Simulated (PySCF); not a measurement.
# One shape, several levels: TlI (thallium iodide)

Aim: a comparison of 6 runs (HF/def2-SVP, HF/def2-SVPD, PBE0/def2-SVP, r2SCAN/def2-SVP, M06-2X/def2-SVPD, PBE0/def2-TZVP) of TlI (thallium iodide). Input form: a Python script.

The calculation is run with PySCF 2.14.0.

1 further run of the same task is left out (set aside as unsound or not needed).

**1. The molecule**

TlI: 2 atoms, total charge 0, spin state singlet. SMILES: `[I][Tl]`. The shape comes from GFN2-xTB, which is rough for such elements, and wasn't checked as a minimum.

Bond lengths: I1–Tl2 2.824 Å.

**2. Energy and gradient at HF/def2-SVP (core potential) (run 1)**

job.py

```python
from pyscf import gto

mol = gto.Mole()
mol.atom = [
    ('I', (0.000000, 0.000000, 0.000000)),
    ('Tl', (0.000000, 0.000000, 2.824060)),
]
mol.verbose = 3
mol.charge = 0
mol.basis = 'def2-svp'
mol.ecp = {'I': 'def2-svp', 'Tl': 'def2-svp'}
mol.spin = 0
mol.max_memory = 1860
mol.build()

mf = mol.RHF()
mf.conv_tol = 1e-10
mf.kernel()
if not mf.converged:
    mf = mf.newton().run(mf.mo_coeff, mf.mo_occ)

e_tot = mf.e_tot
print('E = %.10f Eh' % e_tot)
grad = mf.nuc_grad_method().kernel()
dip = mf.dip_moment()
pop, q = mf.mulliken_pop()
```

Run with:

```console
OMP_NUM_THREADS=1 python job.py
```

The program printed:

```text
converged SCF energy = -468.253999606193
[... 6 lines left out ...]
Dipole moment(X, Y, Z, Debye): -0.00000, -0.00000,  4.84079
[... 55 lines left out ...]
charge of    1Tl =      0.48329
```

It took 9.9 s on 1 thread of Intel Xeon at 2.50GHz (Skylake/Cascade Lake), shared host; peak memory 0.12 GiB.

**3. Energy and forces at HF/def2-SVPD (core potential) (run 2)**

run.py

```python
# thallium iodide
from pyscf import gto, scf

mol = gto.Mole()
mol.atom = 'I 0.000000 0.000000 0.000000; Tl 0.000000 0.000000 2.824060'
mol.verbose = 3
mol.ecp = 'def2-svp'
mol.basis = 'def2-svpd'
mol.max_memory = 1860
mol.spin = 0
mol.build()

hf = scf.RHF(mol)
hf.conv_tol = 1e-10
hf.kernel()
if not hf.converged:
    hf = hf.newton().run(hf.mo_coeff, hf.mo_occ)

etot = hf.e_tot
print(f'total energy: {etot:.8f} hartree')
grad = hf.nuc_grad_method().kernel()
hf.analyze()
```

Run with:

```console
OMP_NUM_THREADS=1 python run.py
```

The program printed:

```text
converged SCF energy = -468.256327711413
[... 13 lines left out ...]
MO #7   energy= -3.50482946197033  occ= 2
[... 11 lines left out ...]
MO #19  energy= -0.827860296895499 occ= 2
[... 11 lines left out ...]
MO #31  energy= 0.108697762583484  occ= 0
[... 11 lines left out ...]
MO #43  energy= 0.316491313102816  occ= 0
[... 11 lines left out ...]
MO #55  energy= 0.829619434842684  occ= 0
[... 11 lines left out ...]
MO #67  energy= 57.4364199515003   occ= 0
[... 3 lines left out ...]
Dipole moment(X, Y, Z, Debye): -0.00000, -0.00000,  4.85678
```

It took 12 s on 1 thread of Intel Xeon at 2.50GHz (Skylake/Cascade Lake), shared host; peak memory 0.14 GiB.

Runs 3 to 5 aren't shown in full; the table further down has their settings and results.

**4. Energy and forces at PBE0/def2-TZVP (core potential) (run 6)**

job.py

```python
# thallium iodide
from pyscf import gto, dft

mol = gto.M(
    atom=[
    ('I', (0.000000, 0.000000, 0.000000)),
    ('Tl', (0.000000, 0.000000, 2.824060)),
],
    verbose=4,
    basis='def2-tzvp',
    max_memory=1860,
    ecp={'I': 'def2-svp', 'Tl': 'def2-svp'},
)

mf = dft.RKS(mol)
mf.xc = 'pbe0'
mf.conv_tol = 1e-10
mf.grids.level = 5
mf.kernel()
if not mf.converged:
    mf = mf.newton().run(mf.mo_coeff, mf.mo_occ)

energy = mf.e_tot
print('Final energy', energy)
grad = mf.nuc_grad_method().kernel()
dip = mf.dip_moment()
pop, q = mf.mulliken_pop()
```

Run with:

```console
OMP_NUM_THREADS=1 python job.py
```

The program printed:

```text
PySCF version 2.14.0

[... 75 lines left out ...]
converged SCF energy = -470.323762173577
Final energy -470.3237621735773
[... 9 lines left out ...]
Dipole moment(X, Y, Z, Debye): -0.00000, -0.00000,  4.42590
[... 103 lines left out ...]
charge of    1Tl =      0.45567
```

Wall time 56 s (1 thread of Intel Xeon at 2.50GHz (Skylake/Cascade Lake), shared host); peak memory 0.98 GiB.

**5. All runs side by side**

```csv
run,level,integration grid,energy (Eh),dipole moment (D),HOMO energy (eV),LUMO energy (eV),wall time
1,HF/def2-SVP (core potential),–,-468.254000,4.84,-8.76,0.43,9.9 s
2,HF/def2-SVPD (core potential),–,-468.256328,4.86,-8.84,0.37,12 s
3,PBE0/def2-SVP (core potential),5,-470.310222,4.34,-6.87,-1.88,18 s
4,r2SCAN/def2-SVP (core potential),5,-470.493376,4.24,-6.13,-2.28,23 s
5,M06-2X/def2-SVPD (core potential),5,-470.106621,4.96,-7.80,-1.25,32 s
6,PBE0/def2-TZVP (core potential),5,-470.323762,4.43,-6.90,-1.91,56 s
```

**6. What came out**

| quantity | value |
| --- | --- |
| run 6: total energy | -470.32376 Eh |
| run 6: dipole moment | 4.43 D |
| run 6: HOMO energy | -6.90 eV |
| run 6: LUMO energy | -1.91 eV |
| run 6: HOMO–LUMO gap | 4.98 eV |
| run 6: largest force on an atom | 0.111 eV/Å |

**Reading.** The dipole moment (its size) runs from 4.24 D (r2SCAN/def2-SVP) to 4.96 D (M06-2X/def2-SVPD). The two ends differ in method and basis. The HOMO–LUMO gap runs from 3.84 eV (r2SCAN/def2-SVP) to 9.22 eV (HF/def2-SVPD). Totals of different functionals can't be ranked against each other. All runs together took 2.5 min, the longest 56 s.
